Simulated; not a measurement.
# BeTeS3: what a guessed cell relaxes into, part 2 of 2

Where does this trial cell of BeTeS3 go when cell and atoms are let free?

DFT PBE, scalar-relativistic, plane waves, PAW. The steps go on from the part before.

**4. Full relaxation**

The end of the coarse run is made exact in the group found at a tolerance of 0.06 Å and reduced to its primitive cell.

Contents of input.yaml:

```yaml
crystal:
  lattice:
    - [4.4349733689, 0.0, 0.0]
    - [0.0, 4.4349733689, 0.0]
    - [0.0, 0.0, 4.3341591521]
  atoms:
    - { symbol: Be, position: [0.5, 0.5, 0.0] }
    - { symbol: Te, position: [0.0, 0.0, 0.5] }
    - { symbol: S, position: [0.5, 0.0, 0.0] }
    - { symbol: S, position: [0.0, 0.5, 0.0] }
    - { symbol: S, position: [0.5, 0.5, 0.5] }
basis:
  ecutwfc: 420
kpoints:
  mp_grid: { grid: [8, 8, 10] }
hamiltonian:
  xc: pbe
scf:
  occupations: { method: gaussian, width: 0.1 }
output:
  forces: true
  stress: true
  eigenvalues: true
relax:
  adjacent_minimum: "off"
  f_tol: 0.01
  max_steps: 80
  cell: { stress_tol: 0.05 }
```

Command:

```bash
> dft run input.yaml --threads 1 --pin off --max-ram 2560MiB --backend cpu --events-out ev --progress --plain --runs-dir out
```

Log:

```text
Warning: RAYON_NUM_THREADS=1 ignored (pool sized by the plan → 1); use --threads N
Engine: dft, aarch64-unknown-linux-gnu
Pseudopotentials: kind: paw
Pseudopotential: Be, paw, valence charge 2, recommended cutoff 420 eV (normal), Be.paw
Pseudopotential: Te, paw, valence charge 16, recommended cutoff 420 eV (normal), Te.paw
Pseudopotential: S, paw, valence charge 6, recommended cutoff 420 eV (normal), S.paw
Functional definition: PBE
  parameter kappa = 0.804
  parameter beta = 0.06672455060314922
  exchange = pbe_x(kappa = kappa, mu = beta*pi^2/3)
  correlation = pbe_c(beta = beta)
Crystal: 5 atoms, lattice volume = 85.249 Å³
Basis set: ecut = 420 eV, 1695 PW (Γ), exchange–correlation on 60×60×60 points (8 copies of the dense FFT grid, shifted against one another)
Bands: 23, of which v1, the nominal top of the filled ones, is band 18 counted from 1 (17 counted from 0)
Symmetry: 16 space group operations
Space group: P4/mmm (ITA 123), of the structure as read, at distance tolerance 4.4e-5 Å
k-points: 90 of 640
Non-local potential: Be, projectors of the file, l = 0: 2, l = 1: 2, l = 2: 1
Non-local potential: Te, projectors of the file, l = 0: 2, l = 1: 2, l = 2: 2, l = 3: 2
Non-local potential: S, projectors of the file, l = 0: 2, l = 1: 2, l = 2: 2
PAW form: soft (Blöchl's): semilocal exchange-correlation on the pseudo side does not see the compensation charge
PAW one-centre angular grid: Be, 110 points (default); XC on 64 Gauss nodes
PAW one-centre angular grid: Te, 590 points (default); XC on 64 Gauss nodes
PAW one-centre angular grid: S, 110 points (default); XC on 64 Gauss nodes
Initial density: superposition of atomic densities (neutral atoms: chi_scale 0, normalization atom), corrected by the library's trained network
Initial wavefunctions: pseudopotential atomic-orbital guess
Functional: x = pbe(κ = 0.804, μ = 0.2195149727645171), c = pbe(β = 0.06672455060314922)
SCF iter   1: F=—  HF=-9777.638489 eV  |F-HF|=—  |Δ(HF+E_count)|=         —  Δρ=2.63e-3  dr2=9.93e-3  ethr=1.77e-3  ⟨swp⟩=8.7  Hψ=11144  notcnv=0
preconditioner: auto → Kerker (q_TF=auto, 2.363 Å⁻¹)  [metal: Δε(μ)=0.009 eV  Ē_g=8.767 eV  σ=0.100 eV  W_gap=0.05  n_scr=18 (ndim 8)  ℏωp=20.5 eV  f_vac=0.000  D(μ)=3.42/eV (n_scr^D=26)]
SCF iter   2: F=—  HF=-9777.637757 eV  |F-HF|=—  |Δ(HF+E_count)|=   7.32e-4  Δρ=1.59e-3  dr2=3.92e-3  ethr=2.76e-5  ⟨swp⟩=1.5  Hψ=3022  notcnv=0
SCF iter   3: F=—  HF=-9777.637367 eV  |F-HF|=—  |Δ(HF+E_count)|=   3.90e-4  Δρ=2.46e-4  dr2=5.38e-5  ethr=1.09e-5  ⟨swp⟩=2.5  Hψ=3006  notcnv=0
SCF iter   4: F=—  HF=-9777.637573 eV  |F-HF|=—  |Δ(HF+E_count)|=   2.05e-4  Δρ=6.78e-5  dr2=7.88e-6  ethr=1.50e-7  ⟨swp⟩=2.8  Hψ=3947  notcnv=0
SCF iter   5: F=—  HF=-9777.637572 eV  |F-HF|=—  |Δ(HF+E_count)|=   1.08e-6  Δρ=1.98e-5  dr2=5.32e-7  ethr=2.19e-8  ⟨swp⟩=2.0  Hψ=3640  notcnv=0
SCF iter   6: F=-9777.637571 eV  HF=-9777.637571 eV  |F-HF|=1.23e-8  |Δ(HF+E_count)|=   6.02e-8  Δρ=8.11e-6  dr2=8.58e-8  ethr=2.78e-10  ⟨swp⟩=7.7  Hψ=10089  notcnv=0
SCF 1 converged in 6 iterations: F = -9777.637571 eV  dr2 = 8.58e-8
relax step   1: F+E_penalty+E_count = -9777.63757144 eV  Δ(F+E_penalty+E_count) = +0.000e0 eV  max|allowed force component| = 1.437e-28 eV/Å  Δτ_max = 0.0000 Å  P = +0.207 GPa  Ω = 85.249 Å³  (6 SCF iters, dr2 threshold 1.00e-7 eV, accepted)
Crystal: 5 atoms, lattice volume = 85.417 Å³
Basis set: ecut = 420 eV, 1703 PW (Γ), exchange–correlation on 60×60×60 points (8 copies of the dense FFT grid, shifted against one another)
Initial density: handed on by an earlier stage of this run
Initial wavefunctions: those handed on with the density
iter 1 solved again at ethr=3.74e-7 eV; its pass at ethr=3.10e-3 eV (dr2=1.35e-4 eV) is discarded
SCF iter   1: F=—  HF=-9777.640056 eV  |F-HF|=—  |Δ(HF+E_count)|=         —  Δρ=3.85e-4  dr2=1.39e-4  ethr=3.74e-7  ⟨swp⟩=3.0  Hψ=12207  notcnv=0
preconditioner: auto → Kerker (q_TF=auto, 2.362 Å⁻¹)  [metal: Δε(μ)=0.001 eV  Ē_g=8.762 eV  σ=0.100 eV  W_gap=0.01  n_scr=18 (ndim 8)  ℏωp=20.5 eV  f_vac=0.000  D(μ)=3.43/eV (n_scr^D=26)]
SCF iter   2: F=—  HF=-9777.640247 eV  |F-HF|=—  |Δ(HF+E_count)|=   1.91e-4  Δρ=2.38e-4  dr2=5.69e-5  ethr=3.74e-7  ⟨swp⟩=1.0  Hψ=2070  notcnv=0
SCF iter   3: F=—  HF=-9777.640236 eV  |F-HF|=—  |Δ(HF+E_count)|=   1.11e-5  Δρ=3.18e-5  dr2=7.09e-7  ethr=1.58e-7  ⟨swp⟩=2.1  Hψ=2911  notcnv=0
iter 4 did not close the SCF: its close was put off for the readings that it lacked (scf_convergence_deferred on its scf_iter line)
SCF iter   4: F=-9777.640236 eV  HF=-9777.640236 eV  |F-HF|=6.68e-9  |Δ(HF+E_count)|=   4.19e-8  Δρ=4.32e-6  dr2=2.49e-8  ethr=1.97e-9  ⟨swp⟩=2.1  Hψ=2995  notcnv=0
iter 5 did not close the SCF: its close was put off for the readings that it lacked (scf_convergence_deferred on its scf_iter line)
SCF iter   5: F=-9777.640236 eV  HF=-9777.640236 eV  |F-HF|=3.80e-10  |Δ(HF+E_count)|=  3.91e-10  Δρ=1.74e-6  dr2=3.37e-9  ethr=6.93e-11  ⟨swp⟩=2.3  Hψ=3200  notcnv=0
SCF iter   6: F=-9777.640236 eV  HF=-9777.640236 eV  |F-HF|=2.00e-11  |Δ(HF+E_count)|=  8.99e-10  Δρ=3.54e-7  dr2=1.16e-10  ethr=9.37e-12  ⟨swp⟩=1.3  Hψ=6786  notcnv=0
SCF 2 converged in 6 iterations: F = -9777.640236 eV  dr2 = 1.16e-10
relax step   2: F+E_penalty+E_count = -9777.64023576 eV  Δ(F+E_penalty+E_count) = -2.664e-3 eV  max|allowed force component| = 1.519e-30 eV/Å  Δτ_max = 0.0000 Å  P = +0.030 GPa  Ω = 85.417 Å³  energy of the carried Pulay correction = -1.721e-5 eV  (6 SCF iters, dr2 threshold 5.00e-7 eV, accepted)
Crystal: 5 atoms, lattice volume = 85.088 Å³
Basis set: ecut = 420 eV, 1687 PW (Γ), exchange–correlation on 60×60×60 points (8 copies of the dense FFT grid, shifted against one another)
iter 1 solved again at ethr=3.05e-6 eV; its pass at ethr=3.10e-3 eV (dr2=1.10e-3 eV) is discarded
SCF iter   1: F=—  HF=-9777.642406 eV  |F-HF|=—  |Δ(HF+E_count)|=         —  Δρ=1.12e-3  dr2=1.08e-3  ethr=3.05e-6  ⟨swp⟩=2.0  Hψ=13233  notcnv=0
preconditioner: auto → Kerker (q_TF=auto, 2.364 Å⁻¹)  [metal: Δε(μ)=0.004 eV  Ē_g=8.786 eV  σ=0.100 eV  W_gap=0.02  n_scr=18 (ndim 8)  ℏωp=20.5 eV  f_vac=0.000  D(μ)=3.62/eV (n_scr^D=26)]
SCF iter   2: F=—  HF=-9777.642303 eV  |F-HF|=—  |Δ(HF+E_count)|=   1.02e-4  Δρ=7.05e-4  dr2=4.46e-4  ethr=3.00e-6  ⟨swp⟩=1.0  Hψ=2070  notcnv=0
SCF iter   3: F=—  HF=-9777.642477 eV  |F-HF|=—  |Δ(HF+E_count)|=   1.74e-4  Δρ=6.94e-5  dr2=3.25e-6  ethr=1.24e-6  ⟨swp⟩=2.5  Hψ=3015  notcnv=0
iter 4 did not close the SCF: its close was put off for the readings that it lacked (scf_convergence_deferred on its scf_iter line)
SCF iter   4: F=-9777.642477 eV  HF=-9777.642477 eV  |F-HF|=6.05e-8  |Δ(HF+E_count)|=   1.76e-7  Δρ=9.52e-6  dr2=1.29e-7  ethr=9.02e-9  ⟨swp⟩=2.1  Hψ=3050  notcnv=0
iter 5 did not close the SCF: its close was put off for the readings that it lacked (scf_convergence_deferred on its scf_iter line)
SCF iter   5: F=-9777.642477 eV  HF=-9777.642477 eV  |F-HF|=3.85e-9  |Δ(HF+E_count)|=   1.40e-8  Δρ=3.98e-6  dr2=1.76e-8  ethr=3.59e-10  ⟨swp⟩=2.4  Hψ=3391  notcnv=0
SCF iter   6: F=-9777.642477 eV  HF=-9777.642477 eV  |F-HF|=6.26e-10  |Δ(HF+E_count)|=  8.24e-10  Δρ=1.35e-6  dr2=2.34e-9  ethr=4.90e-11  ⟨swp⟩=2.1  Hψ=6667  notcnv=0
SCF 3 converged in 6 iterations: F = -9777.642477 eV  dr2 = 2.34e-9
relax step   3: F+E_penalty+E_count = -9777.64247747 eV  Δ(F+E_penalty+E_count) = -2.242e-3 eV  max|allowed force component| = 1.775e-30 eV/Å  Δτ_max = 0.0000 Å  P = +0.295 GPa  Ω = 85.088 Å³  energy of the carried Pulay correction = +2.288e-5 eV  (6 SCF iters, dr2 threshold 5.00e-7 eV, accepted)
Crystal: 5 atoms, lattice volume = 85.405 Å³
Basis set: ecut = 420 eV, 1743 PW (Γ), exchange–correlation on 60×60×60 points (8 copies of the dense FFT grid, shifted against one another)
iter 1 solved again at ethr=4.93e-7 eV; its pass at ethr=3.10e-3 eV (dr2=1.78e-4 eV) is discarded
SCF iter   1: F=—  HF=-9777.642834 eV  |F-HF|=—  |Δ(HF+E_count)|=         —  Δρ=3.13e-4  dr2=1.75e-4  ethr=4.93e-7  ⟨swp⟩=3.0  Hψ=11507  notcnv=0
preconditioner: auto → Kerker (q_TF=auto, 2.362 Å⁻¹)  [metal: Δε(μ)=0.005 eV  Ē_g=8.763 eV  σ=0.100 eV  W_gap=0.03  n_scr=18 (ndim 8)  ℏωp=20.5 eV  f_vac=0.000  D(μ)=3.53/eV (n_scr^D=26)]
SCF iter   2: F=—  HF=-9777.643027 eV  |F-HF|=—  |Δ(HF+E_count)|=   1.93e-4  Δρ=1.99e-4  dr2=7.47e-5  ethr=4.86e-7  ⟨swp⟩=1.0  Hψ=2070  notcnv=0
SCF iter   3: F=—  HF=-9777.643011 eV  |F-HF|=—  |Δ(HF+E_count)|=   1.59e-5  Δρ=2.78e-5  dr2=8.13e-7  ethr=2.07e-7  ⟨swp⟩=2.3  Hψ=2794  notcnv=0
iter 4 did not close the SCF: its close was put off for the readings that it lacked (scf_convergence_deferred on its scf_iter line)
SCF iter   4: F=-9777.643010 eV  HF=-9777.643010 eV  |F-HF|=1.41e-8  |Δ(HF+E_count)|=   1.24e-7  Δρ=6.46e-6  dr2=3.76e-8  ethr=2.26e-9  ⟨swp⟩=2.1  Hψ=3206  notcnv=0
iter 5 did not close the SCF: its close was put off for the readings that it lacked (scf_convergence_deferred on its scf_iter line)
SCF iter   5: F=-9777.643010 eV  HF=-9777.643010 eV  |F-HF|=8.20e-10  |Δ(HF+E_count)|=   2.93e-9  Δρ=2.38e-6  dr2=5.11e-9  ethr=1.04e-10  ⟨swp⟩=2.1  Hψ=3525  notcnv=0
SCF iter   6: F=-9777.643010 eV  HF=-9777.643010 eV  |F-HF|=3.64e-12  |Δ(HF+E_count)|=   1.32e-9  Δρ=8.47e-7  dr2=8.82e-10  ethr=1.42e-11  ⟨swp⟩=1.4  Hψ=6496  notcnv=0
SCF 4 converged in 6 iterations: F = -9777.643010 eV  dr2 = 8.82e-10
relax step   4: F+E_penalty+E_count = -9777.64301044 eV  Δ(F+E_penalty+E_count) = -5.330e-4 eV  max|allowed force component| = 4.142e-31 eV/Å  Δτ_max = 0.0000 Å  P = +0.005 GPa  Ω = 85.405 Å³  energy of the carried Pulay correction = -1.274e-5 eV  (6 SCF iters, dr2 threshold 4.07e-7 eV, accepted)
Initial wavefunctions: pseudopotential atomic-orbital guess (no wavefunctions were taken with the density)
iter 1 solved again at ethr=2.11e-7 eV; its pass at ethr=3.10e-3 eV (dr2=7.60e-5 eV) is discarded
SCF iter   1: F=—  HF=-9777.642780 eV  |F-HF|=—  |Δ(HF+E_count)|=         —  Δρ=7.46e-5  dr2=1.25e-7  ethr=2.11e-7  ⟨swp⟩=3.0  Hψ=16482  notcnv=0
preconditioner: auto → Kerker (q_TF=auto, 2.362 Å⁻¹)  [metal: Δε(μ)=0.006 eV  Ē_g=8.763 eV  σ=0.100 eV  W_gap=0.03  n_scr=18 (ndim 8)  ℏωp=20.5 eV  f_vac=0.000  D(μ)=3.54/eV (n_scr^D=26)]
SCF iter   2: F=—  HF=-9777.643023 eV  |F-HF|=—  |Δ(HF+E_count)|=   2.42e-4  Δρ=3.78e-5  dr2=3.02e-8  ethr=3.47e-10  ⟨swp⟩=3.1  Hψ=4205  notcnv=0
SCF iter   3: F=—  HF=-9777.643031 eV  |F-HF|=—  |Δ(HF+E_count)|=   8.39e-6  Δρ=4.88e-6  dr2=6.65e-10  ethr=8.40e-11  ⟨swp⟩=2.3  Hψ=2941  notcnv=0
SCF iter   4: F=—  HF=-9777.643031 eV  |F-HF|=—  |Δ(HF+E_count)|=   1.38e-7  Δρ=3.37e-7  dr2=7.02e-11  ethr=1.85e-12  ⟨swp⟩=2.2  Hψ=3271  notcnv=0
iter 5 did not close the SCF: its close was put off for the readings that it lacked (scf_convergence_deferred on its scf_iter line)
SCF iter   5: F=-9777.643031 eV  HF=-9777.643031 eV  |F-HF|=3.64e-12  |Δ(HF+E_count)|=  4.37e-11  Δρ=6.60e-8  dr2=5.60e-12  ethr=1.00e-12  ⟨swp⟩=1.0  Hψ=2070  notcnv=0
SCF iter   6: F=-9777.643031 eV  HF=-9777.643031 eV  |F-HF|=1.82e-12  |Δ(HF+E_count)|=  1.82e-12  Δρ=1.09e-8  dr2=1.07e-13  ethr=1.00e-12  ⟨swp⟩=3.8  Hψ=8182  notcnv=0
SCF 5 converged in 6 iterations: F = -9777.643031 eV  dr2 = 1.07e-13
relax step   5: F+E_penalty+E_count = -9777.64303106 eV  Δ(F+E_penalty+E_count) = -2.062e-5 eV  max|allowed force component| = 5.916e-31 eV/Å  Δτ_max = 0.0000 Å  P = +0.006 GPa  Ω = 85.405 Å³  stress off target by 2.15e-2 GPa  SCF on the basis re-selected at this cell (its energy is not comparable with the rows above)  (6 SCF iters)
basis re-selected at this cell: Δ(F+E_penalty+E_count) = -2.062e-5 eV, ΔP = +0.000 GPa vs the last step (what re-selecting the basis moved, of the pressure what is left beyond the Pulay correction that the steps carried, after the strain that the cell walked since its last selection, with what the two solves' SCF thresholds leave and, on support functions, any second-order correction that the steps lacked; it is no measure of the basis error at this ecutwfc). This SCF's stress stands 2.15e-2 GPa from its target on what of the cell is left free (relax.cell.stress_tol is 5.00e-2 GPa) and its largest allowed force component is 5.92e-31 eV/Å (relax.f_tol is 1.00e-2 eV/Å): within both
SCF converged after 6 iterations
Free energy (F): -9777.643031 eV
Harris-Foulkes:  -9777.643031 eV  (|F-HF|=1.82e-12)
Internal energy: -9777.625316 eV  (E = F + TS)
E sigma→0 (E₀):  -9777.634174 eV
Entropy (-TS):   -0.017715 eV (-3.543 meV/atom)
Fermi energy:    9.021892 eV
--- Per-component energies (eV) ---
  E_band       = -202.069912
  E_kinetic    = 517.657684
  E_local      = -1407.026180  (includes V_loc(G=0)·N_el)
  E_nonlocal   = -220.207403
  E_hartree    = 843.705741
  E_xc         = -433.566033
  E_vxc        = -385.058463  (∫ρ·V_xc dr)
  E_paw        = -6521.658140  (= ΣΔE_a)
  E_vpaw       = -394.846825  (= ΣTr[D̂ρ^β])
  E_aug_tail   = -0.000205  (compensation charges beyond the density's cutoff)
  E_ewald      = -2556.530781
  E_smearing   = -0.017715  (= −TS)
  E_closure    = 0.000000  (closes the sum)
  Σ components = -9777.643031   (vs F -9777.643031, Δ=0.00e0)
--- Forces (eV/Å), atoms counted from 1 ---
  atom   1  Be     0.00000000    -0.00000000     0.00000000
  atom   2  Te     0.00000000     0.00000000     0.00000000
  atom   3  S      0.00000000     0.00000000     0.00000000
  atom   4  S      0.00000000     0.00000000     0.00000000
  atom   5  S      0.00000000    -0.00000000     0.00000000
  max |Σ_I F_I| component: 1.58e-30 eV/Å
--- Stress (GPa, compression-positive) ---
        0.019055       0.000000      -0.000000
        0.000000       0.019055      -0.000000
       -0.000000      -0.000000      -0.021547
  P = ⅓ Tr σ = 0.0055 GPa (0.055 kbar)
--- Band table (eV; the first three rows and the last of 90) ---
  k-point 0: bands = ["-28.7193", "-28.7160", "-28.7150", "-28.7150", "-28.7125", "-6.0919", "-2.1915", "-2.1750", "-0.8879", "2.9990", "2.9990", "3.0060", "7.3312", "7.3324", "7.3324", "7.8997", "7.9062", "7.9062", "11.7108", "11.7150", "11.7150", "11.8306", "13.8185"]
  k-point 1: bands = ["-28.7192", "-28.7160", "-28.7150", "-28.7150", "-28.7125", "-6.0309", "-2.3240", "-2.1834", "-0.9664", "3.0609", "3.0609", "3.3098", "7.1997", "7.2280", "7.2280", "7.7778", "7.8507", "7.8507", "11.4284", "11.5549", "11.5549", "12.0390", "14.0700"]
  k-point 2: bands = ["-28.7189", "-28.7159", "-28.7151", "-28.7151", "-28.7125", "-5.8491", "-2.7564", "-2.1620", "-1.0731", "3.2429", "3.2429", "4.0600", "6.8082", "6.8082", "6.9086", "7.4892", "7.8914", "7.8914", "10.7506", "11.1646", "11.1646", "12.5379", "14.6922"]
  k-point 89: bands = ["-28.7177", "-28.7155", "-28.7155", "-28.7145", "-28.7130", "-3.3916", "-3.3916", "-3.3780", "-1.9283", "1.4664", "2.8545", "2.8637", "2.8637", "9.0719", "9.0905", "9.7886", "9.8074", "9.8074", "11.5957", "11.5957", "11.5989", "13.8999", "13.8999"]
--- Relaxed structure (4 steps of the walk, 4 accepted, 1 SCFs on fresh bases) ---
  F+E_penalty+E_count = -9777.64303106 eV   max|allowed force component| = 5.916e-31 eV/Å   (the final SCF, on the basis selected at the relaxed cell)
  cell:  # Å, volume = 85.4051 Å³
    - [4.405525538534252, 6.40446926827038e-33, -1.1256351216908771e-32]
    - [6.40446926827038e-33, 4.405525538534252, 3.299272047290801e-33]
    - [-1.0241822265561592e-32, 3.224274183765805e-33, 4.400361371615576]
  atoms:
    - { symbol: Be, position: [0.5, 0.5, -1.7105694144590052e-49] }
    - { symbol: Te, position: [-1.3153529457633706e-34, -3.4944330511469994e-36, 0.5] }
    - { symbol: S, position: [0.5, -1.6284736549034453e-36, 0.0] }
    - { symbol: S, position: [-5.729979632351095e-35, 0.5, -4.276423536147513e-50] }
    - { symbol: S, position: [0.5, 0.5, 0.5] }
```

It took 60 s on 1 thread of Arm Neoverse V1, shared host; peak memory 0.44 GiB.

Step by step:

```
step  energy from step 1 (eV/cell)  largest force component (eV/Å)  pressure (GPa)  volume (Å³)
   1                        0.0000                          0.0000            0.21        85.25
   2                       -0.0027                          0.0000            0.03        85.42
   3                       -0.0049                          0.0000            0.30        85.09
   4                       -0.0054                          0.0000            0.01        85.41
   5                       -0.0055                          0.0000            0.01        85.41
```

Step 1 is the start. Step 5 repeats the geometry before it on a plane-wave basis chosen anew for that cell, so its energy need not be comparable with the rows above.

|  | before | after | change |
| --- | --- | --- | --- |
| a (Å) | 4.435 | 4.406 | -0.7 % |
| b (Å) | 4.435 | 4.406 | -0.7 % |
| c (Å) | 4.334 | 4.400 | +1.5 % |
| volume (Å³/atom) | 17.05 | 17.08 | +0.2 % |
| shortest distance (Å) | 2.167 | 2.200 | +1.5 % |
| space group (0.01 Å) | P4/mmm | Pm-3m | changed |

The run keeps the 16 symmetry operations of the start, so it could not have lowered the symmetry.

**5. Summary of results**

What follows sums up all 2 parts. Changes of volume or cell count from the first structure of part 1.

```
                              quantity                                                                      value
symmetry at the end (tolerance 0.05 Å)                                                space group Pm-3m (No. 221)
                     conventional cell  a = 4.404 Å, b = 4.404 Å, c = 4.404 Å, α = 90.00°, β = 90.00°, γ = 90.00°
                                volume                                                              17.08 Å³/atom
              energy over the elements                                                              +0.25 eV/atom
                       gap on the mesh                                                               none (metal)
```

In words: The symmetry goes from space group Cmmm (No. 65) to space group Pm-3m (No. 221) (read at 0.05 Å; 0.001 Å gives P4/mmm (No. 123)), and the volume per atom shrinks by 13.9 % from the first guess. With a positive formation energy it can't be a ground state. No finished test with a distortion of lower symmetry is shown, so the end may be a saddle point. The runs treat Te without spin-orbit coupling.
